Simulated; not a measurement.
# Sc3B2P: one candidate of a structure search

Aim: relax a trial structure of Sc3B2P and see where it ends.

Program: an electronic-structure code. Level of theory: DFT PBE, scalar-relativistic, plane waves, PAW. These are calculated values, not measurements.

### Step 1. The starting structure

It takes space group P6/mmm (No. 191, hexagonal). The conventional cell has a = 5.570 Å, b = 5.570 Å, c = 3.269 Å, α = 90.00°, β = 90.00°, γ = 120.00°. Sc (site symmetry mmm) is surrounded by 4 B at 2.29 Å and 4 Sc at 2.78 Å and 4 P at 3.23 Å. B (site symmetry -6m2) has 6 Sc at 2.29 Å as nearest neighbours. P (site symmetry 6/mmm) is surrounded by 6 B at 3.22 Å and 12 Sc at 3.23 Å and 2 P at 3.27 Å.

Coordinates:

```xyz
6
Lattice="5.5696 0.0000 0.0000 -2.7848 4.8234 0.0000 0.0000 0.0000 3.2689" Properties=species:S:1:pos:R:3 pbc="T T T"
Sc   -1.3924    2.4117    0.0000
Sc    1.3924    2.4117    0.0000
Sc    2.7848    0.0000    0.0000
B     2.7848    1.6078    1.6345
B     0.0000    3.2156    1.6345
P     0.0000    0.0000    1.6345
```

A structure generator made this guess: species swapped into a database cell of HoB2Rh3 (P6/mmm, No. 191), with P on the Ho sites and Sc on the Rh sites. The dimensions are guesses.

### Step 2. The guess as it stands, on a coarse mesh

Input file input.yaml:

```yaml
crystal:
  lattice:
    - [5.56960726, 0.0, 0.0]
    - [-2.78480363, 4.82342138, 0.0]
    - [0.0, 0.0, 3.26890252]
  atoms:
    - { symbol: Sc, position: [0.0, 0.5, 0.0] }
    - { symbol: Sc, position: [0.5, 0.5, 0.0] }
    - { symbol: Sc, position: [0.5, 0.0, 0.0] }
    - { symbol: B, position: [0.66666667, 0.33333333, 0.5] }
    - { symbol: B, position: [0.33333333, 0.66666667, 0.5] }
    - { symbol: P, position: [0.0, 0.0, 0.5] }
basis:
  ecutwfc: 420
kpoints:
  mp_grid: { grid: [6, 6, 6] }
hamiltonian:
  xc: pbe
scf:
  occupations: { method: gaussian, width: 0.1 }
  lower_state_search: "off"
output:
  forces: true
  stress: true
  eigenvalues: true
```

Launch:

```console
dft run input.yaml --threads 1 --pin off --max-ram 2560MiB --backend cpu --events-out ev --progress --plain --runs-dir out
```

Output, shortened:

```text
Warning: RAYON_NUM_THREADS=1 ignored (pool sized by the plan → 1); use --threads N
[...]
Pseudopotentials: kind: paw
Pseudopotential: Sc, paw, valence charge 11, recommended cutoff 420 eV (normal), Sc.paw
Pseudopotential: B, paw, valence charge 3, recommended cutoff 420 eV (normal), B.paw
Pseudopotential: P, paw, valence charge 5, recommended cutoff 420 eV (normal), P.paw
Functional definition: PBE
[...]
Crystal: 6 atoms, lattice volume = 87.818 Å³
Basis set: ecut = 420 eV, 1703 PW (Γ), exchange–correlation on 80×80×48 points (8 copies of the dense FFT grid, shifted against one another)
Bands: 28, of which v1, the nominal top of the filled ones, is band 22 counted from 1 (21 counted from 0)
Symmetry: 24 space group operations
Space group: P6/mmm (ITA 191), of the structure as read, at distance tolerance 4.4e-5 Å
k-points: 28 of 216
[...]
SCF iter   1: F=—  HF=-7472.747870 eV  |F-HF|=—  |Δ(HF+E_count)|=         —  Δρ=6.80e-3  dr2=3.34e-2  ethr=1.77e-3  ⟨swp⟩=5.0  Hψ=3369  notcnv=0
[...]
SCF iter   7: F=-7472.738890 eV  HF=-7472.738890 eV  |F-HF|=3.58e-9  |Δ(HF+E_count)|=   5.78e-9  Δρ=2.49e-6  dr2=9.32e-9  ethr=2.27e-10  ⟨swp⟩=7.3  Hψ=2790  notcnv=0
[...]
SCF converged after 7 iterations
Free energy (F): -7472.738890 eV
[...]
E sigma→0 (E₀):  -7472.730811 eV
Entropy (-TS):   -0.016158 eV (-2.693 meV/atom)
Fermi energy:    11.029503 eV
[...]
--- Forces (eV/Å), atoms counted from 1 ---
  atom   1  Sc    -0.00000000     0.00000000     0.00000000
  atom   2  Sc    -0.00000000     0.00000000     0.00000000
  atom   3  Sc     0.00000000    -0.00000000     0.00000000
  atom   4  B      0.00000000     0.00000000     0.00000000
  atom   5  B     -0.00000000    -0.00000000     0.00000000
  atom   6  P      0.00000000     0.00000000     0.00000000
[...]
--- Stress (GPa, compression-positive) ---
       25.008491       0.000000       0.000000
        0.000000      25.008491       0.000000
        0.000000       0.000000      10.720945
  P = ⅓ Tr σ = 20.2460 GPa (202.460 kbar)
--- Band table (eV; the first three rows and the last of 28) ---
[...]
```

Run time: 9.3 s. Hardware: 1 thread of Intel Xeon at 2.50GHz (Skylake/Cascade Lake), shared host; peak memory 0.4 GiB.

From the probe: pressure 20.2 GPa, largest force 0.00 eV/Å, gap on this mesh none (metal). A guess like this is first relaxed loosely on the coarse mesh.

### Step 3. A loose first relaxation

input.yaml, as its differences from that of step 2:

```diff
@@ -25 +25,6 @@
   eigenvalues: true
+relax:
+  adjacent_minimum: "off"
+  f_tol: 0.04
+  max_steps: 70
+  cell: { stress_tol: 0.4 }
```

Launch:

```console
dft run input.yaml --threads 1 --pin off --max-ram 2560MiB --backend cpu --events-out ev --progress --plain --runs-dir out
```

Output:

```text
Warning: RAYON_NUM_THREADS=1 ignored (pool sized by the plan → 1); use --threads N
Engine: dft, x86_64-unknown-linux-gnu
Pseudopotentials: kind: paw
Pseudopotential: Sc, paw, valence charge 11, recommended cutoff 420 eV (normal), Sc.paw
Pseudopotential: B, paw, valence charge 3, recommended cutoff 420 eV (normal), B.paw
Pseudopotential: P, paw, valence charge 5, recommended cutoff 420 eV (normal), P.paw
Functional definition: PBE
  parameter kappa = 0.804
  parameter beta = 0.06672455060314922
  exchange = pbe_x(kappa = kappa, mu = beta*pi^2/3)
  correlation = pbe_c(beta = beta)
Crystal: 6 atoms, lattice volume = 87.818 Å³
Basis set: ecut = 420 eV, 1703 PW (Γ), exchange–correlation on 80×80×48 points (8 copies of the dense FFT grid, shifted against one another)
Bands: 28, of which v1, the nominal top of the filled ones, is band 22 counted from 1 (21 counted from 0)
Symmetry: 24 space group operations
Space group: P6/mmm (ITA 191), of the structure as read, at distance tolerance 4.4e-5 Å
k-points: 28 of 216
Non-local potential: Sc, projectors of the file, l = 0: 3, l = 1: 2, l = 2: 3, l = 3: 1
Non-local potential: B, projectors of the file, l = 0: 2, l = 1: 2, l = 2: 1
Non-local potential: P, projectors of the file, l = 0: 2, l = 1: 2, l = 2: 2
PAW form: soft (Blöchl's): semilocal exchange-correlation on the pseudo side does not see the compensation charge
PAW one-centre angular grid: Sc, 590 points (default); XC on 64 Gauss nodes
PAW one-centre angular grid: B, 110 points (default); XC on 64 Gauss nodes
PAW one-centre angular grid: P, 110 points (default); XC on 64 Gauss nodes
Initial density: superposition of atomic densities (neutral atoms: chi_scale 0, normalization atom), corrected by the library's trained network
Initial wavefunctions: pseudopotential atomic-orbital guess
Functional: x = pbe(κ = 0.804, μ = 0.2195149727645171), c = pbe(β = 0.06672455060314922)
SCF iter   1: F=—  HF=-7472.747870 eV  |F-HF|=—  |Δ(HF+E_count)|=         —  Δρ=6.80e-3  dr2=3.34e-2  ethr=1.77e-3  ⟨swp⟩=5.0  Hψ=3367  notcnv=0
preconditioner: auto → Kerker (q_TF=auto, 2.431 Å⁻¹)  [metal: Δε(μ)=0.023 eV  Ē_g=5.047 eV  σ=0.100 eV  W_gap=0.13  n_scr=26 (ndim 8)  ℏωp=17.7 eV  f_vac=0.000  D(μ)=3.00/eV (n_scr^D=26)]
SCF iter   2: F=—  HF=-7472.741189 eV  |F-HF|=—  |Δ(HF+E_count)|=   6.68e-3  Δρ=3.89e-3  dr2=1.19e-2  ethr=7.60e-5  ⟨swp⟩=1.0  Hψ=1008  notcnv=0
SCF iter   3: F=—  HF=-7472.738879 eV  |F-HF|=—  |Δ(HF+E_count)|=   2.31e-3  Δρ=5.83e-4  dr2=2.72e-4  ethr=2.70e-5  ⟨swp⟩=3.0  Hψ=1432  notcnv=0
SCF iter   4: F=—  HF=-7472.738909 eV  |F-HF|=—  |Δ(HF+E_count)|=   2.99e-5  Δρ=1.40e-4  dr2=1.73e-5  ethr=6.18e-7  ⟨swp⟩=2.2  Hψ=949  notcnv=0
SCF iter   5: F=—  HF=-7472.738890 eV  |F-HF|=—  |Δ(HF+E_count)|=   1.92e-5  Δρ=4.70e-5  dr2=2.90e-6  ethr=3.93e-8  ⟨swp⟩=2.9  Hψ=1398  notcnv=0
SCF iter   6: F=—  HF=-7472.738890 eV  |F-HF|=—  |Δ(HF+E_count)|=   5.09e-8  Δρ=1.15e-5  dr2=1.73e-7  ethr=6.60e-9  ⟨swp⟩=2.0  Hψ=972  notcnv=0
SCF iter   7: F=-7472.738890 eV  HF=-7472.738890 eV  |F-HF|=3.62e-9  |Δ(HF+E_count)|=   6.15e-9  Δρ=2.47e-6  dr2=9.32e-9  ethr=2.27e-10  ⟨swp⟩=7.3  Hψ=2790  notcnv=0
SCF 1 converged in 7 iterations: F = -7472.738890 eV  dr2 = 9.32e-9
relax step   1: F+E_penalty+E_count = -7472.73889031 eV  Δ(F+E_penalty+E_count) = +0.000e0 eV  max|allowed force component| = 1.480e-16 eV/Å  Δτ_max = 0.0000 Å  P = +20.246 GPa  Ω = 87.818 Å³  (7 SCF iters, dr2 threshold 1.00e-7 eV, accepted)
Crystal: 6 atoms, lattice volume = 97.276 Å³
Basis set: ecut = 420 eV, 1907 PW (Γ), exchange–correlation on 80×80×48 points (8 copies of the dense FFT grid, shifted against one another)
Initial density: handed on by an earlier stage of this run
Initial wavefunctions: those handed on with the density
iter 1 solved again at ethr=2.58e-3 eV; its pass at ethr=3.10e-3 eV (dr2=1.13e0 eV) is discarded
SCF iter   1: F=—  HF=-7473.942095 eV  |F-HF|=—  |Δ(HF+E_count)|=         —  Δρ=1.67e-2  dr2=1.14e0  ethr=2.58e-3  ⟨swp⟩=1.0  Hψ=4355  notcnv=0
preconditioner: auto → Kerker (q_TF=auto, 2.390 Å⁻¹)  [metal: Δε(μ)=0.001 eV  Ē_g=4.849 eV  σ=0.100 eV  W_gap=0.01  n_scr=26 (ndim 8)  ℏωp=16.8 eV  f_vac=0.000  D(μ)=3.96/eV (n_scr^D=32)]
SCF iter   2: F=—  HF=-7473.765542 eV  |F-HF|=—  |Δ(HF+E_count)|=   1.77e-1  Δρ=6.91e-3  dr2=2.22e-1  ethr=2.58e-3  ⟨swp⟩=2.0  Hψ=975  notcnv=0
SCF iter   3: F=—  HF=-7473.720612 eV  |F-HF|=—  |Δ(HF+E_count)|=   4.49e-2  Δρ=2.54e-3  dr2=1.23e-2  ethr=5.05e-4  ⟨swp⟩=1.9  Hψ=1083  notcnv=0  defer=24
SCF iter   4: F=—  HF=-7473.717275 eV  |F-HF|=—  |Δ(HF+E_count)|=   3.34e-3  Δρ=7.67e-4  dr2=1.42e-3  ethr=2.80e-5  ⟨swp⟩=2.0  Hψ=1022  notcnv=0  defer=24
SCF iter   5: F=—  HF=-7473.717034 eV  |F-HF|=—  |Δ(HF+E_count)|=   2.40e-4  Δρ=2.73e-4  dr2=9.64e-5  ethr=3.23e-6  ⟨swp⟩=2.0  Hψ=935  notcnv=0  defer=24
SCF iter   6: F=—  HF=-7473.717029 eV  |F-HF|=—  |Δ(HF+E_count)|=   4.75e-6  Δρ=7.55e-5  dr2=6.70e-6  ethr=2.19e-7  ⟨swp⟩=2.0  Hψ=1018  notcnv=0  defer=25
SCF iter   7: F=—  HF=-7473.717029 eV  |F-HF|=—  |Δ(HF+E_count)|=   1.10e-7  Δρ=2.09e-5  dr2=1.02e-6  ethr=1.52e-8  ⟨swp⟩=2.0  Hψ=1025  notcnv=0  defer=25
SCF iter   8: F=-7473.717029 eV  HF=-7473.717029 eV  |F-HF|=2.89e-8  |Δ(HF+E_count)|=   5.89e-8  Δρ=5.37e-6  dr2=5.11e-8  ethr=1.36e-9  ⟨swp⟩=8.5  Hψ=3229  notcnv=0
SCF 2 converged in 8 iterations: F = -7473.717029 eV  dr2 = 5.11e-8
relax step   2: F+E_penalty+E_count = -7473.71702925 eV  Δ(F+E_penalty+E_count) = -9.781e-1 eV  max|allowed force component| = 7.401e-17 eV/Å  Δτ_max = 0.0000 Å  P = +7.375 GPa  Ω = 97.276 Å³  energy of the carried Pulay correction = -4.107e-3 eV  (8 SCF iters, dr2 threshold 6.00e-7 eV, accepted)
Crystal: 6 atoms, lattice volume = 103.553 Å³
Basis set: ecut = 420 eV, 2009 PW (Γ), exchange–correlation on 80×80×48 points (8 copies of the dense FFT grid, shifted against one another)
iter 1 solved again at ethr=1.38e-3 eV; its pass at ethr=3.10e-3 eV (dr2=6.06e-1 eV) is discarded
SCF iter   1: F=—  HF=-7474.097308 eV  |F-HF|=—  |Δ(HF+E_count)|=         —  Δρ=1.17e-2  dr2=6.10e-1  ethr=1.38e-3  ⟨swp⟩=1.0  Hψ=4659  notcnv=0
preconditioner: auto → Kerker (q_TF=auto, 2.366 Å⁻¹)  [metal: Δε(μ)=0.007 eV  Ē_g=4.717 eV  σ=0.100 eV  W_gap=0.04  n_scr=26 (ndim 8)  ℏωp=16.3 eV  f_vac=0.000  D(μ)=5.32/eV (n_scr^D=44)]
SCF iter   2: F=—  HF=-7474.023479 eV  |F-HF|=—  |Δ(HF+E_count)|=   7.38e-2  Δρ=4.14e-3  dr2=3.04e-2  ethr=1.38e-3  ⟨swp⟩=2.1  Hψ=971  notcnv=0
SCF iter   3: F=—  HF=-7474.015880 eV  |F-HF|=—  |Δ(HF+E_count)|=   7.60e-3  Δρ=2.34e-3  dr2=8.88e-3  ethr=6.90e-5  ⟨swp⟩=1.0  Hψ=920  notcnv=0
SCF iter   4: F=—  HF=-7474.012914 eV  |F-HF|=—  |Δ(HF+E_count)|=   2.97e-3  Δρ=4.72e-4  dr2=2.90e-4  ethr=2.02e-5  ⟨swp⟩=2.0  Hψ=1038  notcnv=0
SCF iter   5: F=—  HF=-7474.012922 eV  |F-HF|=—  |Δ(HF+E_count)|=   8.35e-6  Δρ=1.04e-4  dr2=2.64e-5  ethr=6.60e-7  ⟨swp⟩=2.0  Hψ=1057  notcnv=0
SCF iter   6: F=—  HF=-7474.012921 eV  |F-HF|=—  |Δ(HF+E_count)|=   1.49e-6  Δρ=3.44e-5  dr2=1.34e-6  ethr=6.00e-8  ⟨swp⟩=2.0  Hψ=1010  notcnv=0
SCF iter   7: F=-7474.012921 eV  HF=-7474.012921 eV  |F-HF|=6.39e-10  |Δ(HF+E_count)|=   3.07e-8  Δρ=8.92e-6  dr2=9.51e-8  ethr=1.36e-9  ⟨swp⟩=7.8  Hψ=3397  notcnv=0
SCF 3 converged in 7 iterations: F = -7474.012921 eV  dr2 = 9.51e-8
relax step   3: F+E_penalty+E_count = -7474.01292060 eV  Δ(F+E_penalty+E_count) = -2.959e-1 eV  max|allowed force component| = 2.313e-17 eV/Å  Δτ_max = 0.0000 Å  P = +1.519 GPa  Ω = 103.553 Å³  energy of the carried Pulay correction = -6.612e-3 eV  (7 SCF iters, dr2 threshold 6.00e-7 eV, accepted)
[... from here on, the SCF cycles and remarks between the steps are left out ...]
relax step   4: F+E_penalty+E_count = -7474.04639511 eV  Δ(F+E_penalty+E_count) = -3.347e-2 eV  max|allowed force component| = 1.388e-17 eV/Å  Δτ_max = 0.0000 Å  P = -0.141 GPa  Ω = 105.816 Å³  energy of the carried Pulay correction = -7.476e-3 eV  (6 SCF iters, dr2 threshold 6.00e-7 eV, accepted)
relax step   5: F+E_penalty+E_count = -7474.08092904 eV  Δ(F+E_penalty+E_count) = -3.453e-2 eV  max|allowed force component| = 7.787e-17 eV/Å  Δτ_max = 0.0000 Å  P = -0.590 GPa  Ω = 106.707 Å³  energy of the carried Pulay correction = -7.814e-3 eV  (7 SCF iters, dr2 threshold 6.00e-7 eV, accepted)
relax step   6: F+E_penalty+E_count = -7474.05334867 eV  Δ(F+E_penalty+E_count) = +2.758e-2 eV  max|allowed force component| = 2.024e-17 eV/Å  Δτ_max = 0.0000 Å  P = +0.184 GPa  Ω = 106.381 Å³  energy of the carried Pulay correction = -7.697e-3 eV  (6 SCF iters, dr2 threshold 6.00e-7 eV, rejected (line search))
relax step   7: F+E_penalty+E_count = -7474.08818215 eV  Δ(F+E_penalty+E_count) = -7.253e-3 eV  max|allowed force component| = 5.474e-17 eV/Å  Δτ_max = 0.0000 Å  P = +0.307 GPa  Ω = 105.784 Å³  energy of the carried Pulay correction = -7.469e-3 eV  (8 SCF iters, accepted)
relax step   8: F+E_penalty+E_count = -7474.08892660 eV  Δ(F+E_penalty+E_count) = -7.444e-4 eV  max|allowed force component| = 1.083e-16 eV/Å  Δτ_max = 0.0000 Å  P = -0.004 GPa  Ω = 106.110 Å³  energy of the carried Pulay correction = -7.592e-3 eV  (5 SCF iters, dr2 threshold 6.00e-7 eV, accepted)
relax step   9: F+E_penalty+E_count = -7474.12086816 eV  Δ(F+E_penalty+E_count) = -3.194e-2 eV  max|allowed force component| = 1.106e-16 eV/Å  Δτ_max = 0.0000 Å  P = +0.345 GPa  Ω = 106.110 Å³  stress off target by 5.64e-1 GPa  SCF on the basis re-selected at this cell (its energy is not comparable with the rows above)  (5 SCF iters)
relax step  10: F+E_penalty+E_count = -7474.12234120 eV  Δ(F+E_penalty+E_count) = -1.473e-3 eV  max|allowed force component| = 5.011e-17 eV/Å  Δτ_max = 0.0000 Å  P = -0.287 GPa  Ω = 107.065 Å³  energy of the carried Pulay correction = -3.746e-4 eV  (6 SCF iters, dr2 threshold 6.00e-7 eV, accepted)
iter 1 solved again at ethr=1.14e-7 eV; its pass at ethr=3.10e-3 eV (dr2=5.03e-5 eV) is discarded
SCF iter   1: F=—  HF=-7474.122723 eV  |F-HF|=—  |Δ(HF+E_count)|=         —  Δρ=2.34e-5  dr2=2.58e-7  ethr=1.14e-7  ⟨swp⟩=3.5  Hψ=5429  notcnv=0
preconditioner: auto → Kerker (q_TF=auto, 2.352 Å⁻¹)  [metal: Δε(μ)=0.019 eV  Ē_g=4.743 eV  σ=0.100 eV  W_gap=0.11  n_scr=20 (ndim 8)  ℏωp=16.0 eV  f_vac=0.000  D(μ)=7.17/eV (n_scr^D=74)]
SCF iter   2: F=—  HF=-7474.122732 eV  |F-HF|=—  |Δ(HF+E_count)|=   8.58e-6  Δρ=1.22e-5  dr2=4.46e-8  ethr=5.86e-10  ⟨swp⟩=2.1  Hψ=1021  notcnv=0
SCF iter   3: F=—  HF=-7474.122732 eV  |F-HF|=—  |Δ(HF+E_count)|=   1.99e-7  Δρ=2.79e-6  dr2=7.14e-9  ethr=1.01e-10  ⟨swp⟩=2.0  Hψ=1065  notcnv=0
SCF iter   4: F=-7474.122732 eV  HF=-7474.122732 eV  |F-HF|=2.92e-10  |Δ(HF+E_count)|=   6.22e-9  Δρ=7.62e-7  dr2=8.37e-10  ethr=8.73e-12  ⟨swp⟩=6.2  Hψ=2818  notcnv=0
SCF 11 converged in 4 iterations: F = -7474.122732 eV  dr2 = 8.37e-10
relax step  11: F+E_penalty+E_count = -7474.12273210 eV  Δ(F+E_penalty+E_count) = -3.909e-4 eV  max|allowed force component| = 3.238e-17 eV/Å  Δτ_max = 0.0000 Å  P = -0.289 GPa  Ω = 107.065 Å³  stress off target by 3.01e-1 GPa  SCF on the basis re-selected at this cell (its energy is not comparable with the rows above)  (4 SCF iters)
basis re-selected at this cell: Δ(F+E_penalty+E_count) = -3.909e-4 eV, ΔP = -0.001 GPa vs the last step (what re-selecting the basis moved, of the pressure what is left beyond the Pulay correction that the steps carried, after the strain that the cell walked since its last selection, with what the two solves' SCF thresholds leave and, on support functions, any second-order correction that the steps lacked; it is no measure of the basis error at this ecutwfc). This SCF's stress stands 3.01e-1 GPa from its target on what of the cell is left free (relax.cell.stress_tol is 4.00e-1 GPa) and its largest allowed force component is 3.24e-17 eV/Å (relax.f_tol is 4.00e-2 eV/Å): within both
SCF converged after 4 iterations
Free energy (F): -7474.122732 eV
Harris-Foulkes:  -7474.122732 eV  (|F-HF|=2.92e-10)
Internal energy: -7474.086866 eV  (E = F + TS)
E sigma→0 (E₀):  -7474.104799 eV
Entropy (-TS):   -0.035867 eV (-5.978 meV/atom)
Fermi energy:    8.574959 eV
--- Per-component energies (eV) ---
  E_band       = -479.537068
  E_kinetic    = 942.482066
  E_local      = -2986.415894  (includes V_loc(G=0)·N_el)
  E_nonlocal   = 306.632393
  E_hartree    = 1069.922221
  E_xc         = -436.364837
  E_vxc        = -521.482491  (∫ρ·V_xc dr)
  E_paw        = -3592.626731  (= ΣΔE_a)
  E_vpaw       = -360.597977  (= ΣTr[D̂ρ^β])
  E_aug_tail   = 0.000031  (compensation charges beyond the density's cutoff)
  E_ewald      = -2777.716116
  E_smearing   = -0.035867  (= −TS)
  E_closure    = 0.000000  (closes the sum)
  Σ components = -7474.122732   (vs F -7474.122732, Δ=0.00e0)
--- Forces (eV/Å), atoms counted from 1 ---
  atom   1  Sc     0.00000000    -0.00000000     0.00000000
  atom   2  Sc     0.00000000     0.00000000     0.00000000
  atom   3  Sc    -0.00000000     0.00000000     0.00000000
  atom   4  B      0.00000000     0.00000000     0.00000000
  atom   5  B     -0.00000000    -0.00000000     0.00000000
  atom   6  P      0.00000000     0.00000000     0.00000000
  max |Σ_I F_I| component: 3.47e-18 eV/Å
--- Stress (GPa, compression-positive) ---
       -0.300951       0.000000       0.000000
        0.000000      -0.300951       0.000000
        0.000000       0.000000      -0.263908
  P = ⅓ Tr σ = -0.2886 GPa (-2.886 kbar)
--- Band table (eV; the first three rows and the last of 28) ---
  k-point 0: bands = ["-40.3934", "-40.3519", "-40.3519", "-19.2672", "-19.2672", "-19.1722", "-19.1193", "-18.7935", "-18.7935", "-18.7627", "-18.7206", "-18.7206", "-2.0404", "1.1039", "3.3540", "5.5459", "5.5459", "5.6566", "5.6566", "8.5440", "8.7158", "9.1979", "9.1979", "9.7955", "10.2101", "10.2101", "11.1064", "11.1064"]
  k-point 1: bands = ["-40.3802", "-40.3391", "-40.3391", "-19.2533", "-19.2533", "-19.1510", "-19.1088", "-18.8849", "-18.8349", "-18.8349", "-18.7794", "-18.7794", "-1.6785", "1.5506", "3.2435", "5.7113", "5.7113", "6.2077", "6.2077", "8.1111", "8.4501", "8.8300", "9.3292", "9.3292", "9.5284", "9.5284", "10.5424", "11.2954"]
  k-point 2: bands = ["-40.3537", "-40.3135", "-40.3135", "-19.2253", "-19.2253", "-19.1227", "-19.1083", "-19.0878", "-19.0579", "-19.0579", "-18.7510", "-18.7510", "-0.7221", "2.7694", "3.0047", "5.7965", "5.9700", "5.9700", "6.8101", "7.5994", "7.5994", "8.0146", "8.6564", "8.6564", "10.0265", "10.0265", "10.8745", "11.1601"]
  k-point 27: bands = ["-40.3205", "-40.3205", "-40.3006", "-19.2028", "-19.2028", "-19.1967", "-19.1670", "-19.1447", "-19.1447", "-18.9140", "-18.9140", "-18.7528", "0.0184", "3.3553", "3.3553", "4.6922", "6.0289", "6.0289", "6.8065", "6.8065", "7.6386", "7.7681", "9.4737", "9.4737", "9.7846", "9.7846", "10.1048", "10.6945"]
--- Relaxed structure (9 steps of the walk, 8 accepted, 2 SCFs on fresh bases) ---
  F+E_penalty+E_count = -7474.12273210 eV   max|allowed force component| = 3.238e-17 eV/Å   (the final SCF, on the basis selected at the relaxed cell)
  cell:  # Å, volume = 107.0650 Å³
    - [6.398606641900359, 0.0, 0.0]
    - [-3.1993033209501793, 5.54135590070955, 0.0]
    - [0.0, 0.0, 3.0195776158330743]
  atoms:
    - { symbol: Sc, position: [0.0, 0.49999999999999994, 0.0] }
    - { symbol: Sc, position: [0.49999999999999994, 0.49999999999999994, 0.0] }
    - { symbol: Sc, position: [0.49999999999999994, 5.663499347806709e-35, 0.0] }
    - { symbol: B, position: [0.6666666666666665, 0.33333333333333326, 0.49999999999999994] }
    - { symbol: B, position: [0.33333333333333326, 0.6666666666666665, 0.49999999999999994] }
    - { symbol: P, position: [-9.848840524578148e-35, -9.684098640007318e-35, 0.49999999999999994] }
```

Run time: 2.3 min. Hardware: 1 thread of Intel Xeon at 2.50GHz (Skylake/Cascade Lake), shared host; peak memory 0.44 GiB.

Step by step:

| step | E - E(step 1) (eV/cell) | largest force component (eV/Å) | pressure (GPa) | volume (Å³) |
| --- | --- | --- | --- | --- |
| 1 | 0.0000 | 0.0000 | 20.25 | 87.82 |
| 2 | -0.9781 | 0.0000 | 7.38 | 97.28 |
| 3 | -1.2740 | 0.0000 | 1.52 | 103.55 |
| 4 | -1.3075 | 0.0000 | -0.14 | 105.82 |
| 5 | -1.3420 | 0.0000 | -0.59 | 106.71 |
| 6 | -1.3145 | 0.0000 | 0.18 | 106.38 |
| 7 | -1.3493 | 0.0000 | 0.31 | 105.78 |
| 8 | -1.3500 | 0.0000 | 0.00 | 106.11 |
| 9 | -1.3820 | 0.0000 | 0.35 | 106.11 |
| 10 | -1.3835 | 0.0000 | -0.29 | 107.07 |
| 11 | -1.3838 | 0.0000 | -0.29 | 107.07 |

Step 1 is the start. Steps 9, 11 each repeat the geometry before them on a plane-wave basis chosen anew, so the energy can jump there without any move. Step 6 was tried and not accepted.

|  | before | after | change |
| --- | --- | --- | --- |
| a (Å) | 5.570 | 6.399 | +14.9 % |
| b (Å) | 5.570 | 6.399 | +14.9 % |
| c (Å) | 3.269 | 3.020 | -7.6 % |
| volume (Å³/atom) | 14.64 | 17.84 | +21.9 % |
| shortest distance (Å) | 2.293 | 2.386 | +4.1 % |
| space group (0.01 Å) | P6/mmm | P6/mmm | same |

Forces and stress were held to the start's 24 operations: a distortion of lower symmetry was not tested.

(Part 1 of 2 ends here.)
